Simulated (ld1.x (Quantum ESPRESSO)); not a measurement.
**Gadolinium: generating and testing an ultrasoft potential**

Task: generate the file, and judge it by its errors in other configurations, its logarithmic derivatives, its ghosts and its cutoff.

Program: ld1.x (Quantum ESPRESSO) 7.5. Reference atom: LDA (PW92), scalar-relativistic, spherical and spin-unpolarised. All values are calculated.

## (1) Settings

The settings as typed:

- element: gadolinium (Gd, Z = 64)
- type: ultrasoft
- frozen core: [Kr] 4d10 5s2
- valence charge: 16
- reference configuration: 4f7 5p6 5d0 6s0 6p0 (charge +3)
- partial waves: 6s (bound, empty): rcut 2.55, rcutus 2.75 bohr; 6s channel at -1.3 Ry: rcut 2.55, rcutus 2.75 bohr; 5p (bound): rcut 2.05, rcutus 2.30 bohr; 6p (bound, empty): rcut 2.05, rcutus 2.30 bohr; 5d (bound, empty): rcut 2.85, rcutus 3.50 bohr; 5d channel at -0.9 Ry: rcut 2.85, rcutus 3.50 bohr; 4f (bound): rcut 1.10, rcutus 1.30 bohr; 4f channel at -1.65 Ry: rcut 1.10, rcutus 1.30 bohr
- local potential: all-electron potential smoothed inside 1.05 bohr (lloc = -1)
- core correction: a·sin(br)/r model core, default radius (core density twice the valence density)
- augmentation charge: PSQ, radius 1.00 bohr

The outer shells as boxes (Hund's rule for the drawing; the calculation is spin-unpolarised):

```
[Kr] core
4d [↑↓][↑↓][↑↓][↑↓][↑↓]
5s [↑↓]
4f [↑ ][↑ ][↑ ][↑ ][↑ ][↑ ][↑ ]
5p [↑↓][↑↓][↑↓]
5d [  ][  ][  ][  ][  ]
6s [  ]
6p [  ][  ][  ]
```

An earlier all-electron run gives the scale for the radii.

All-electron outer shells of the reference configuration (LDA (PW92), scalar-relativistic, ld1.x):

| shell | level (eV) | outermost node (bohr) | outermost maximum (bohr) |
| --- | --- | --- | --- |
| 4d | -172.78 | 0.27 | 0.56 |
| 5s | -74.94 | 0.65 | 1.20 |
| 5p | -52.07 | 0.70 | 1.35 |
| 4f | -34.03 | – | 0.56 |
| 5d | -24.88 | 0.79 | 1.81 |
| 6s | -22.52 | 1.56 | 2.83 |
| 6p | -16.98 | 1.81 | 3.37 |

## (2) The generation run

Contents of Gd.in:

```
 &input
   title='Gd', zed=64., rel=1, dft='PW', iswitch=3,
   config='[Xe] 4f7 5d0 6s0 6p0',
   nld=4, rlderiv=3.80, eminld=-6.0, emaxld=5.0, deld=0.02
 /
 &inputp
   pseudotype=3, tm=.true., lloc=-1, rcloc=1.05,
   nlcc=.true.,
   which_augfun='PSQ', rmatch_augfun=1.00,
   file_pseudopw='Gd.UPF', file_wfcaegen='ae.wfc', file_wfcncgen='nc.wfc', file_beta='beta', file_chi='chi', file_wfcusgen='us.wfc'
 /
8
6S  1  0   0.00   0.00  2.55  2.75  0.0
6S  1  0   0.00  -1.30  2.55  2.75  0.0
5P  2  1   6.00   0.00  2.05  2.30  0.0
6P  3  1   0.00   0.00  2.05  2.30  0.0
5D  3  2   0.00   0.00  2.85  3.50  0.0
5D  3  2   0.00  -0.90  2.85  3.50  0.0
4F  4  3   7.00   0.00  1.10  1.30  0.0
4F  4  3   0.00  -1.65  1.10  1.30  0.0
 &test
   configts(1)='4f7 5p6 5d0 6s0 6p0'
 /
```

The run is started by

```bash
ld1.x < Gd.in > Gd.out
```

Output in Gd.out (without the banner and most projector matrices):

```text
     Program LD1 v.7.5
     --------------------------- All-electron run ----------------------------

     Gd
     scalar relativistic calculation

     atomic number is 64.00
     dft =PW   lsd =0 sic =0 latt =0  beta=0.20 tr2=1.0E-14
     Exchange-correlation= PW
                           (   1   4   0   0   0   0   0)
     mesh =1263 r(mesh) = 101.10069 a.u. xmin = -7.00 dx = 0.01250
     1 Ry =  13.60569312 eV, c = 137.03599908

     n l     nl                  e(Ry)          e(Ha)          e(eV)
     1 0     1S 1( 2.00)     -3681.0280     -1840.5140    -50082.9369
     2 0     2S 1( 2.00)      -609.4231      -304.7116     -8291.6242
     2 1     2P 1( 6.00)      -542.7559      -271.3780     -7384.5708
     3 0     3S 1( 2.00)      -136.5028       -68.2514     -1857.2146
     3 1     3P 1( 6.00)      -115.8508       -57.9254     -1576.2299
     4 0     4S 1( 2.00)       -28.9336       -14.4668      -393.6621
     4 1     4P 1( 6.00)       -22.1225       -11.0613      -300.9921
     3 2     3D 1(10.00)       -88.5309       -44.2654     -1204.5236
     5 0     5S 1( 2.00)        -5.5083        -2.7541       -74.9441
     5 1     5P 1( 6.00)        -3.8272        -1.9136       -52.0722
     4 2     4D 1(10.00)       -12.6993        -6.3496      -172.7822
     4 3     4F 1( 7.00)        -2.5015        -1.2508       -34.0347
     5 2     5D 1( 0.00)        -1.8287        -0.9143       -24.8805
     6 0     6S 1( 0.00)        -1.6551        -0.8275       -22.5183
     6 1     6P 1( 0.00)        -1.2482        -0.6241       -16.9826

     final scf error:  2.2E-15 reached in  27 iterations

     Etot =  -22524.245066 Ry,  -11262.122533 Ha, -306457.966192 eV

     Ekin =   24182.889159 Ry,   12091.444579 Ha,  329024.968723 eV
     Encl =  -54848.012097 Ry,  -27424.006049 Ha, -746245.221001 eV
     Eh   =    8621.442762 Ry,    4310.721381 Ha,  117300.704497 eV
     Exc  =    -480.564889 Ry,    -240.282445 Ha,   -6538.418411 eV

     normalization and overlap integrals

     s(1S/1S) =  1.000000  <r> =   0.0219  <r2> =    0.0007  r(max) =   0.0140
     s(2S/2S) =  1.000000  <r> =   0.0933  <r2> =    0.0103  r(max) =   0.0794
     s(2P/2P) =  1.000000  <r> =   0.0824  <r2> =    0.0083  r(max) =   0.0642
     s(3S/3S) =  1.000000  <r> =   0.2447  <r2> =    0.0684  r(max) =   0.2239
     s(3P/3P) =  1.000000  <r> =   0.2432  <r2> =    0.0685  r(max) =   0.2212
     s(4S/4S) =  1.000000  <r> =   0.5532  <r2> =    0.3455  r(max) =   0.5174
     s(4P/4P) =  1.000000  <r> =   0.5856  <r2> =    0.3901  r(max) =   0.5372
     s(3D/3D) =  1.000000  <r> =   0.2213  <r2> =    0.0575  r(max) =   0.1811
     s(5S/5S) =  1.000000  <r> =   1.3220  <r2> =    1.9625  r(max) =   1.1956
     s(5P/5P) =  1.000000  <r> =   1.5279  <r2> =    2.6367  r(max) =   1.3547
     s(4D/4D) =  1.000000  <r> =   0.6364  <r2> =    0.4699  r(max) =   0.5577
     s(4F/4F) =  1.000000  <r> =   0.8504  <r2> =    0.9340  r(max) =   0.5647
     s(5D/5D) =  1.000000  <r> =   2.1458  <r2> =    5.2746  r(max) =   1.8060
     s(6S/6S) =  1.000000  <r> =   3.0695  <r2> =   10.4939  r(max) =   2.8324
     s(6P/6P) =  1.000000  <r> =   3.6371  <r2> =   14.7836  r(max) =   3.3741

     ------------------------ End of All-electron run ------------------------

     --------------------- Generating US pseudopotential ---------------------

      Generating local potential from pseudized AE potential:
      Matching radius rcloc =   1.0500

      Local pseudo, rcloc= 1.042 Estimated cut-off energy=    22.23 Ry

      Computing core charge for nlcc:

       r > 0.86 : true rho core
       r < 0.86 : rho core = a sin(br)/r    a=  32.72  b=   3.03

      Integrated core pseudo-charge :  13.93
      Wfc-us  6S rcutus= 2.762  Estimated cut-off energy=     5.72 Ry
      Wfc-us  6S rcutus= 2.762  Estimated cut-off energy=     6.16 Ry
      Wfc-us  5P rcutus= 2.319  Estimated cut-off energy=    15.86 Ry
      Wfc-us  6P rcutus= 2.319  Estimated cut-off energy=    29.52 Ry
      Wfc-us  5D rcutus= 3.459  Estimated cut-off energy=    10.18 Ry
      Wfc-us  5D rcutus= 3.459  Estimated cut-off energy=    17.96 Ry
      Wfc-us  4F rcutus= 1.305  Estimated cut-off energy=    93.41 Ry
      Wfc-us  4F rcutus= 1.305  Estimated cut-off energy=   107.39 Ry

     Q pseudized with Bessel functions
     Expected ecutrho=     562.7040 due to l1=  3   l2=  3

     ------------------- End of pseudopotential generation -------------------

     [... the all-electron block is printed once more ...]


     Computing logarithmic derivative in   3.79956

       Warning: n=1, l=0 expected 0 nodes, found 1
       Setting wfc to zero for this iteration
       (This warning will only be printed once per wavefunction)

       Zero norm: self consistency problem; state:  4 (l=  0, j=0.0)
     Computing logarithmic derivative in   3.79956
     Computing the partial wave expansion
     R is outside the sphere for l=    0 j= 0.00
     R is outside the sphere for l=    0 j= 0.00
     R is outside the sphere for l=    1 j= 0.00
     R is outside the sphere for l=    1 j= 0.00
     R is outside the sphere for l=    2 j= 0.00
     R is outside the sphere for l=    2 j= 0.00
     R is outside the sphere for l=    3 j= 0.00
     R is outside the sphere for l=    3 j= 0.00

     ---------------------- Testing the pseudopotential ----------------------

     Gd
     scalar relativistic calculation

     atomic number is 64.00   valence charge is 16.00
     dft =PW   lsd =0 sic =0 latt =0  beta=0.20 tr2=1.0E-14
     mesh =1263 r(mesh) = 101.10069 xmin = -7.00 dx = 0.01250

     n l     nl             e AE (Ry)        e PS (Ry)    De AE-PS (Ry)
     4 3     4F   1( 7.00)       -2.50150       -2.50151        0.00000
     2 1     5P   1( 6.00)       -3.82724       -3.82724       -0.00000
     3 2     5D   1( 0.00)       -1.82868       -1.82868        0.00000
     1 0     6S   1( 0.00)       -1.65506       -1.65506        0.00000
     3 1     6P   1( 0.00)       -1.24820       -1.24820       -0.00000

     eps = 1.2E-16  iter =  4

     Etot =  -22524.245066 Ry,  -11262.122533 Ha, -306457.966192 eV
     Etotps =  -202.412781 Ry,    -101.206391 Ha,   -2753.966184 eV

     Ekin =      65.454476 Ry,      32.727238 Ha,     890.553511 eV
     Encl =    -481.944746 Ry,    -240.972373 Ha,   -6557.192314 eV
     Ehrt =     134.933590 Ry,      67.466795 Ha,    1835.865015 eV
     Ecxc =     -58.260914 Ry,     -29.130457 Ha,    -792.680119 eV
     (Ecc =     -29.743436 Ry,     -14.871718 Ha,    -404.680066 eV)
     Epseu=     137.404813 Ry,      68.702407 Ha,    1869.487723 eV

     ---------------------- End of pseudopotential test ----------------------
```

It took 1.2 s on 1 thread of Neoverse-V2, shared host. (Generation and the later configuration tests together.)

Partial waves on a coarse radial grid (AE all-electron, PS pseudo):

```tsv
r (bohr)	6s AE	6s PS
0.175	-0.1623	-0.0067
0.350	0.1685	-0.0092
0.525	0.1729	-0.0037
0.700	-0.1075	0.0129
0.875	-0.3210	0.0426
1.050	-0.3768	0.0862
1.225	-0.3050	0.1430
1.400	-0.1589	0.2112
1.575	0.0163	0.2875
1.750	0.1904	0.3681
1.925	0.3455	0.4483
2.100	0.4724	0.5232
2.275	0.5683	0.5880
2.450	0.6338	0.6389
2.625	0.6721	0.6725
2.800	0.6868	0.6868
2.975	0.6825	0.6825
3.150	0.6632	0.6632
3.325	0.6332	0.6332
3.500	0.5956	0.5956
3.675	0.5532	0.5532
3.850	0.5084	0.5084
4.025	0.4630	0.4630
4.200	0.4183	0.4183
4.375	0.3752	0.3752
4.550	0.3345	0.3345
```

## (3) Transferability test

Contents of Gd.test.in:

```
 &input
   title='Gd', zed=64., rel=1, dft='PW', iswitch=2,
   config='[Xe] 4f7 5d0 6s0 6p0'
 /
 &test
   file_pseudo='Gd.UPF', nconf=10,
   configts(1)='4f7 5p6 5d0 6s0 6p0',
   configts(2)='4f7 5p6 5d1 6s2 6p0',
   configts(3)='4f7 5p6 5d1 6s1 6p0',
   configts(4)='4f7 5p6 5d1 6s0 6p0',
   configts(5)='4f6 5p6 5d0 6s0 6p0',
   configts(6)='4f7 5p6 5d2 6s1 6p0',
   configts(7)='4f7 5p6 5d1 6s0 6p2',
   configts(8)='4f7 5p6 5d0 6s2 6p1',
   configts(9)='4f7 5p6 5d0 6s0 6p0', lsdts(9)=1,
   configts(10)='4f7 5p6 5d1 6s2 6p0', lsdts(10)=1
 /
```

The run is started by

```bash
ld1.x < Gd.test.in > Gd.test.out
```

Gd.test.out, the pseudopotential blocks, each with the warnings that came before it:

```text
     Warning: n=1, l=0 expected 0 nodes, found 1
     ---------------------- Testing the pseudopotential ----------------------

     Gd
     scalar relativistic calculation

     atomic number is 64.00   valence charge is 16.00
     dft =PW   lsd =0 sic =0 latt =0  beta=0.20 tr2=1.0E-14
     mesh =1263 r(mesh) = 101.10069 xmin = -7.00 dx = 0.01250

     n l     nl             e AE (Ry)        e PS (Ry)    De AE-PS (Ry)
     4 3     4F   1( 7.00)       -2.50150       -2.50151        0.00000
     2 1     5P   1( 6.00)       -3.82724       -3.82724       -0.00000
     3 2     5D   1( 0.00)       -1.82868       -1.82868        0.00000
     1 0     6S   1( 0.00)       -1.65506       -1.65506        0.00000
     3 1     6P   1( 0.00)       -1.24820       -1.24820       -0.00000

     eps = 1.2E-16  iter =  4

     Etot =  -22524.245066 Ry,  -11262.122533 Ha, -306457.966192 eV
     Etotps =  -202.412781 Ry,    -101.206391 Ha,   -2753.966184 eV

     Ekin =      65.454476 Ry,      32.727238 Ha,     890.553511 eV
     Encl =    -481.944746 Ry,    -240.972373 Ha,   -6557.192314 eV
     Ehrt =     134.933590 Ry,      67.466795 Ha,    1835.865015 eV
     Ecxc =     -58.260914 Ry,     -29.130457 Ha,    -792.680119 eV
     (Ecc =     -29.743436 Ry,     -14.871718 Ha,    -404.680066 eV)
     Epseu=     137.404813 Ry,      68.702407 Ha,    1869.487723 eV

     ---------------------- End of pseudopotential test ----------------------
```

9 tests gave no usable energy difference (4f7 5p6 5d1 6s2 6p0; 4f7 5p6 5d1 6s1 6p0; 4f7 5p6 5d1 6s0 6p0; 4f6 5p6 5d0 6s0 6p0; others); the test run stopped with "negative rho".

## (4) Logarithmic derivatives

Taken from the files of the generation run. The phase is arctan(r·u′/u) with u = r·R, unwrapped, with energies in Ry. A pole is an energy at which the radial function vanishes at the test radius. The pseudo phase is shifted by a multiple of π to meet the all-electron one at the reference energy. Levels narrower than the energy grid can be missing from the poles. Left out: p, d, where the overlap operator is not positive , so their phases aren't trusted. The last column is the largest difference on the grid between −1 and +1 Ry.

| channel | radius (bohr) | reference (Ry) | poles AE | poles PS | window around the reference with phases within 0.05 rad (Ry) | largest difference near zero (rad) |
| --- | --- | --- | --- | --- | --- | --- |
| s | 3.80 | -1.66 | -5.51, -1.04, 3.27 | -1.04, 2.69 | -5.5 to 0.6 | 0.112 |
| f | 3.80 | -2.50 | -2.50, 0.30, 3.65 | -2.50, 0.30, 3.66 | the whole range | 0.000 |

Phases (rad) along the scan:

```tsv
E (Ry)	s AE	s PS	f AE	f PS
-6.00	1.441	-1.699	1.454	1.454
-5.48	-1.694	-1.709	1.448	1.448
-4.96	-1.720	-1.720	1.440	1.440
-4.44	-1.735	-1.736	1.431	1.431
-3.92	-1.756	-1.757	1.420	1.420
-3.40	-1.789	-1.789	1.405	1.405
-2.88	-1.848	-1.848	1.383	1.383
-2.36	-2.009	-2.009	-1.781	-1.781
-1.84	-3.411	-3.412	-1.836	-1.836
-1.32	-4.603	-4.603	-1.948	-1.948
-0.80	-4.770	-4.771	-2.444	-2.444
-0.28	-4.875	-4.876	-4.351	-4.351
0.24	-5.034	-5.040	-4.692	-4.692
0.76	-5.684	-5.796	-4.833	-4.833
1.28	-7.352	-7.437	-5.036	-5.036
1.80	-7.666	-7.707	-6.386	-6.384
2.32	-7.767	-7.806	-7.584	-7.583
2.84	-7.821	-7.872	-7.753	-7.752
3.36	-7.860	-7.954	-7.825	-7.824
3.88	-7.894	-8.231	-7.875	-7.874
4.40	-7.933	-10.635	-7.923	-7.922
4.92	-7.987	-10.884	-7.992	-7.989
```

## (5) Plane-wave convergence, by spherical Bessel functions

A separate test, outside the generator: the pseudo-atom's Hamiltonian at the reference potential is diagonalised in spherical Bessel functions j_l(qr) that vanish at 20 bohr, with q² up to the cutoff.

No cutoffs are read. The overlap operator is not positive in p, d (lowest eigenvalue -3.450), so the test is not defined there. Ghost test: ghost states, bound below the all-electron valence or empty levels of the same l: s at -319.8 eV, s at -85.3 eV (p, d not tested).

## (6) Summary of results

| quantity | value |
| --- | --- |
| cutoffs | not determined |
| bound ghosts | s at -319.82 eV, s at -85.26 eV |
| configuration tests | no usable energy difference |
| largest phase difference near zero energy, channels read | 0.112 rad |
| lowest eigenvalue of the overlap (Bessel basis) | -3.450 (d) |
| density cutoff estimated by the generator | 563 Ry |

What this shows: It has a bound ghost (s), a state that the atom doesn't have, and that rules the file out. The overlap operator is not positive definite in p, d, so a plane-wave run would break down once the basis is large enough. The test run broke off, so later configurations gave nothing; no test gave an energy difference. No cutoffs are read. Of the channels read, s scatters worst near zero energy, by up to 0.11 rad.
